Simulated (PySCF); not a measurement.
# PrF2 (+2): ligand-field states, part 2 of 2

PySCF 2.14.0. Atoms count from 0. Earlier steps stand in the parts before.

## 5. Ligand-field states: state-averaged CASSCF (bond angle at 150°)

What the job is given:

```
{"job": {"kind": "lf", "basis": {"metal": "x2c-TZVPall", "ligand": "x2c-SVPall"}, "nevpt": true, "reuse": true}, "charge": 2, "metal": "Pr", "open_shell": "f1"}
Pr     0.000000     0.000000     0.000000
F      0.494344     0.000000     1.844918
F      0.494344     0.000000    -1.844918
```

Method: state-averaged CASSCF of the metal f shell, SC-NEVPT2 on the averaged canonical orbitals, state-interaction spin-orbit coupling.

The program printed:

```text
basis functions 132, electrons 75, active (1e, 7o)
start from the orbitals of the previous structure
stage 1: DIIS on the effective Fock matrix, level shift 0.30
cycle   1  E = -9430.4051118438  dE = -9.430e+03  max|g| = 4.436e+01
cycle   2  E = -9431.5510500394  dE = -1.146e+00  max|g| = 3.650e-01
cycle   3  E = -9429.2888772497  dE =  2.262e+00  max|g| = 2.136e+00
cycle   4  E = -9430.6183330207  dE = -1.329e+00  max|g| = 1.824e+00
cycle   5  E = -9423.7257856037  dE =  6.893e+00  max|g| = 6.382e+00
cycle   6  E = -9406.9480168674  dE =  1.678e+01  max|g| = 1.008e+01
cycle   7  E = -9394.1823293904  dE =  1.277e+01  max|g| = 1.108e+01
cycle   8  E = -9388.1669529384  dE =  6.015e+00  max|g| = 7.350e+00
cycle   9  E = -9386.3382523548  dE =  1.829e+00  max|g| = 6.776e+00
cycle  10  E = -9388.5604819210  dE = -2.222e+00  max|g| = 8.695e+00
cycle  11  E = -9390.3028516175  dE = -1.742e+00  max|g| = 9.974e+00
cycle  12  E = -9391.2177380282  dE = -9.149e-01  max|g| = 1.043e+01
cycle  13  E = -9394.2256267087  dE = -3.008e+00  max|g| = 1.168e+01
cycle  14  E = -9394.6178516871  dE = -3.922e-01  max|g| = 1.179e+01
cycle  15  E = -9422.8939660356  dE = -2.828e+01  max|g| = 5.218e+00
stage 2: quasi-Newton rotations from the point of smallest gradient
cycle  17  E = -9431.6656108394  dE = -1.146e-01  max|g| = 1.072e-01
cycle  18  E = -9431.6773444229  dE = -1.173e-02  max|g| = 6.795e-02
cycle  19  E = -9431.6809162368  dE = -3.572e-03  max|g| = 1.527e-02
cycle  20  E = -9431.6812970698  dE = -3.808e-04  max|g| = 6.653e-03
cycle  21  E = -9431.6813939739  dE = -9.690e-05  max|g| = 3.164e-03
cycle  22  E = -9431.6814112890  dE = -1.732e-05  max|g| = 1.294e-03
cycle  23  E = -9431.6814133167  dE = -2.028e-06  max|g| = 3.689e-04
cycle  24  E = -9431.6814135418  dE = -2.251e-07  max|g| = 1.531e-04
cycle  25  E = -9431.6814135703  dE = -2.853e-08  max|g| = 5.501e-05
cycle  26  E = -9431.6814135759  dE = -5.597e-09  max|g| = 2.388e-05
cycle  27  E = -9431.6814135770  dE = -1.102e-09  max|g| = 7.066e-06
converged average energy = -9431.6814135770

 mult deg   label        CASSCF/cm-1   NEVPT2/cm-1
   2   1   2B2                 0.0           0.0
   2   1   2A1                 1.0           1.4
   2   1   2A2               876.6        1059.5
   2   1   2B1               898.7        1083.9
   2   1   2B2              3922.0        4728.2
   2   1   2A1              4769.8        5762.9
   2   1   2B1              8963.2       11874.2

spin-orbit levels / cm-1
      0.00  x2  2B2 0.46 2A1 0.46 2A2 0.04
   1498.70  x2  2A2 0.48 2B1 0.47 2B2 0.03
   2937.21  x2  2B2 0.50 2A1 0.50
   3887.77  x2  2B1 0.46 2A2 0.46 2A1 0.04
   5958.67  x2  2B2 0.73 2A1 0.22 2B1 0.04
   7791.38  x2  2A1 0.73 2B2 0.22
  13820.73  x2  2B1 0.96
```

Run time: 9.8 s. Hardware: 1 thread of Arm Neoverse V1, shared host; peak memory 0.34 GiB.

Warnings kept with the result: spin Hamiltonian not valid, low-lying orbital states.

In short:

```
             quantity     value
spin-orbit constant ζ  876 cm⁻¹
```

Powder susceptibility:

```
T (K)  χT (cm³ K/mol)  μ(eff)
    2           0.540    2.08
   20           0.545    2.09
  100           0.566    2.13
  300           0.619    2.23
```

## 6. Ligand-field states: state-averaged CASSCF (bond angle at 135°)

What the job is given:

```
{"job": {"kind": "lf", "basis": {"metal": "x2c-TZVPall", "ligand": "x2c-SVPall"}, "nevpt": true, "reuse": true}, "charge": 2, "metal": "Pr", "open_shell": "f1"}
Pr     0.000000     0.000000     0.000000
F      0.730925     0.000000     1.764610
F      0.730925     0.000000    -1.764610
```

Method: state-averaged CASSCF of the metal f shell, SC-NEVPT2 on the averaged canonical orbitals, state-interaction spin-orbit coupling.

The program printed:

```text
basis functions 132, electrons 75, active (1e, 7o)
start from the orbitals of the previous structure
stage 1: DIIS on the effective Fock matrix, level shift 0.30
cycle   1  E = -9429.1383070251  dE = -9.429e+03  max|g| = 6.512e+01
cycle   2  E = -9431.2438222393  dE = -2.106e+00  max|g| = 6.164e-01
cycle   3  E = -9431.5736285314  dE = -3.298e-01  max|g| = 2.655e-01
cycle   4  E = -9431.6393150268  dE = -6.569e-02  max|g| = 2.612e-01
cycle   5  E = -9431.6204144297  dE =  1.890e-02  max|g| = 1.940e-01
cycle   6  E = -9431.0978555264  dE =  5.226e-01  max|g| = 8.448e-01
cycle   7  E = -9427.9964100693  dE =  3.101e+00  max|g| = 3.727e+00
cycle   8  E = -9417.5460369744  dE =  1.045e+01  max|g| = 8.110e+00
cycle   9  E = -9403.4013813539  dE =  1.414e+01  max|g| = 9.079e+00
cycle  10  E = -9394.1037682159  dE =  9.298e+00  max|g| = 9.922e+00
cycle  11  E = -9389.8965835719  dE =  4.207e+00  max|g| = 9.571e+00
cycle  12  E = -9387.8019555937  dE =  2.095e+00  max|g| = 9.065e+00
cycle  13  E = -9386.8632116567  dE =  9.387e-01  max|g| = 8.544e+00
cycle  14  E = -9386.5254925298  dE =  3.377e-01  max|g| = 7.837e+00
cycle  15  E = -9387.6985179154  dE = -1.173e+00  max|g| = 7.201e+00
stage 2: quasi-Newton rotations from the point of smallest gradient
cycle  17  E = -9431.6540141496  dE = -3.360e-02  max|g| = 1.933e-01
cycle  18  E = -9431.6854512729  dE = -3.144e-02  max|g| = 4.538e-02
cycle  19  E = -9431.6874088170  dE = -1.958e-03  max|g| = 1.076e-02
cycle  20  E = -9431.6875287650  dE = -1.199e-04  max|g| = 3.407e-03
cycle  21  E = -9431.6875380153  dE = -9.250e-06  max|g| = 1.206e-03
cycle  22  E = -9431.6875401176  dE = -2.102e-06  max|g| = 3.935e-04
cycle  23  E = -9431.6875403747  dE = -2.570e-07  max|g| = 1.419e-04
cycle  24  E = -9431.6875404051  dE = -3.044e-08  max|g| = 6.568e-05
cycle  25  E = -9431.6875404081  dE = -3.036e-09  max|g| = 2.656e-05
cycle  26  E = -9431.6875404086  dE = -4.329e-10  max|g| = 4.681e-06
converged average energy = -9431.6875404086

 mult deg   label        CASSCF/cm-1   NEVPT2/cm-1
   2   1   2B2                 0.0           0.0
   2   1   2A1                 9.5          13.7
   2   1   2A2              1148.7        1409.3
   2   1   2B1              1248.6        1516.6
   2   1   2B2              3055.8        3736.7
   2   1   2A1              4814.4        5899.4
   2   1   2B1              6188.2        8189.1

spin-orbit levels / cm-1
      0.00  x2  2B2 0.47 2A1 0.46 2A2 0.04
   1772.00  x2  2A2 0.46 2B1 0.44 2B2 0.06
   2921.83  x2  2B2 0.49 2A1 0.49
   4214.98  x2  2B1 0.47 2A2 0.46 2A1 0.04
   4996.49  x2  2B2 0.77 2A1 0.12 2B1 0.08
   7642.30  x2  2A1 0.75 2B2 0.14 2B1 0.06
  10359.35  x2  2B1 0.86 2A1 0.11
```

It took 9.5 s on 1 thread of Arm Neoverse V1, shared host; peak memory 0.34 GiB.

Warnings kept with the result: spin Hamiltonian not valid, low-lying orbital states.

From this job:

```
             quantity     value
spin-orbit constant ζ  878 cm⁻¹
```

Powder susceptibility:

```
T (K)  χT (cm³ K/mol)  μ(eff)
    2           0.528    2.06
   20           0.532    2.06
  100           0.552    2.10
  300           0.601    2.19
```

## 7. Ligand-field states: state-averaged CASSCF (bond angle at 120°)

What the job is given:

```
{"job": {"kind": "lf", "basis": {"metal": "x2c-TZVPall", "ligand": "x2c-SVPall"}, "nevpt": true, "reuse": true}, "charge": 2, "metal": "Pr", "open_shell": "f1"}
Pr     0.000000     0.000000     0.000000
F      0.955000     0.000000     1.654109
F      0.955000     0.000000    -1.654109
```

Level: state-averaged CASSCF of the metal f shell, SC-NEVPT2 on the averaged canonical orbitals, state-interaction spin-orbit coupling.

The program printed:

```text
basis functions 132, electrons 75, active (1e, 7o)
start from the orbitals of the previous structure
stage 1: DIIS on the effective Fock matrix, level shift 0.30
cycle   1  E = -9429.0774998661  dE = -9.429e+03  max|g| = 6.613e+01
cycle   2  E = -9430.7178864873  dE = -1.640e+00  max|g| = 1.331e+00
cycle   3  E = -9431.2878081917  dE = -5.699e-01  max|g| = 7.602e-01
cycle   4  E = -9431.4889983959  dE = -2.012e-01  max|g| = 5.432e-01
cycle   5  E = -9431.6198588469  dE = -1.309e-01  max|g| = 2.689e-01
cycle   6  E = -9431.5880585268  dE =  3.180e-02  max|g| = 2.367e-01
cycle   7  E = -9431.6131156572  dE = -2.506e-02  max|g| = 3.500e-01
cycle   8  E = -9430.5594177586  dE =  1.054e+00  max|g| = 2.252e+00
cycle   9  E = -9427.4082322114  dE =  3.151e+00  max|g| = 4.782e+00
cycle  10  E = -9421.3275446147  dE =  6.081e+00  max|g| = 7.238e+00
cycle  11  E = -9411.8139810624  dE =  9.514e+00  max|g| = 9.725e+00
cycle  12  E = -9402.1719906955  dE =  9.642e+00  max|g| = 1.184e+01
cycle  13  E = -9395.1588902293  dE =  7.013e+00  max|g| = 1.207e+01
cycle  14  E = -9390.9633614071  dE =  4.196e+00  max|g| = 1.111e+01
cycle  15  E = -9389.5020016097  dE =  1.461e+00  max|g| = 1.088e+01
stage 2: quasi-Newton rotations from the point of smallest gradient
cycle  17  E = -9431.6687423510  dE = -8.068e-02  max|g| = 1.071e-01
cycle  18  E = -9431.6882016754  dE = -1.946e-02  max|g| = 6.520e-02
cycle  19  E = -9431.6905100688  dE = -2.308e-03  max|g| = 2.081e-02
cycle  20  E = -9431.6909027466  dE = -3.927e-04  max|g| = 6.053e-03
cycle  21  E = -9431.6909534922  dE = -5.075e-05  max|g| = 2.440e-03
cycle  22  E = -9431.6909626711  dE = -9.179e-06  max|g| = 9.206e-04
cycle  23  E = -9431.6909634250  dE = -7.539e-07  max|g| = 3.235e-04
cycle  24  E = -9431.6909635568  dE = -1.318e-07  max|g| = 1.103e-04
cycle  25  E = -9431.6909635671  dE = -1.028e-08  max|g| = 2.976e-05
cycle  26  E = -9431.6909635682  dE = -1.113e-09  max|g| = 1.739e-05
cycle  27  E = -9431.6909635684  dE = -1.437e-10  max|g| = 3.510e-06
converged average energy = -9431.6909635684

 mult deg   label        CASSCF/cm-1   NEVPT2/cm-1
   2   1   2B2                 0.0           0.0
   2   1   2A1                44.7          65.6
   2   1   2A2              1359.8        1712.9
   2   1   2B1              1596.0        1957.8
   2   1   2B2              2105.6        2634.5
   2   1   2B1              3911.2        5192.9
   2   1   2A1              4742.1        5914.1

spin-orbit levels / cm-1
      0.00  x2  2B2 0.48 2A1 0.46 2A2 0.04
   1858.10  x2  2A2 0.38 2B1 0.37 2B2 0.16
   2931.60  x2  2B2 0.46 2A1 0.46 2A2 0.05
   3806.51  x2  2B2 0.55 2A2 0.19 2B1 0.15
   4586.27  x2  2B1 0.55 2A2 0.31 2B2 0.07
   6672.85  x2  2B1 0.50 2A1 0.23 2B2 0.22
   8351.65  x2  2A1 0.66 2B1 0.32
```

Run time: 9.8 s. Hardware: 1 thread of Arm Neoverse V1, shared host; peak memory 0.34 GiB.

Warnings kept with the result: spin Hamiltonian not valid, low-lying orbital states.

From this job:

```
             quantity     value
spin-orbit constant ζ  878 cm⁻¹
```

Powder susceptibility:

```
T (K)  χT (cm³ K/mol)  μ(eff)
    2           0.508    2.02
   20           0.512    2.02
  100           0.531    2.06
  300           0.579    2.15
```

## 8. The runs side by side

From the NEVPT2 states (cm⁻¹; the spread is that of the fitted one-electron ligand-field levels):

```
step            setting  ground state      next state  orbital spread    ζ  μ(eff), 300 K
   2           as given         2Phiu  2Deltau at 690           16635  872           2.26
   3  bond angle at 170           2B2        2A1 at 0           15986  873           2.25
   4  bond angle at 160           2B2        2A1 at 0           14241  874           2.24
   5  bond angle at 150           2B2        2A1 at 1           11874  876           2.23
   6  bond angle at 135           2B2       2A1 at 14            8189  878           2.19
   7  bond angle at 120           2B2       2A1 at 66            5914  878           2.15
```

## 9. Results

The summary covers parts 1 to 2.

| quantity | value |
| --- | --- |
| spin-orbit constant ζ (step 2, state-averaged CASSCF) | 872 cm⁻¹ |
| ground multiplicity, μ(eff) at 300 K (step 2, 2 donors at 1.91 Å) | 2, 2.26 μB |
| ground multiplicity, μ(eff) at 300 K (step 3, 2 donors at 1.91 Å) | 2, 2.25 μB |
| ground multiplicity, μ(eff) at 300 K (step 4, 2 donors at 1.91 Å) | 2, 2.24 μB |
| ground multiplicity, μ(eff) at 300 K (step 5, 2 donors at 1.91 Å) | 2, 2.23 μB |
| ground multiplicity, μ(eff) at 300 K (step 6, 2 donors at 1.91 Å) | 2, 2.19 μB |
| ground multiplicity, μ(eff) at 300 K (step 7, 2 donors at 1.91 Å) | 2, 2.15 μB |

In step 2, χT goes from 0.55 at 2 K to 0.64 cm³ K/mol at 300 K, as higher levels fill or mix in. The spread of the ligand-field levels runs from 5914 cm⁻¹ (bond angle at 120) to 16635 cm⁻¹ (as given); μ(eff) at 300 K: 2.15 to 2.26 μB.
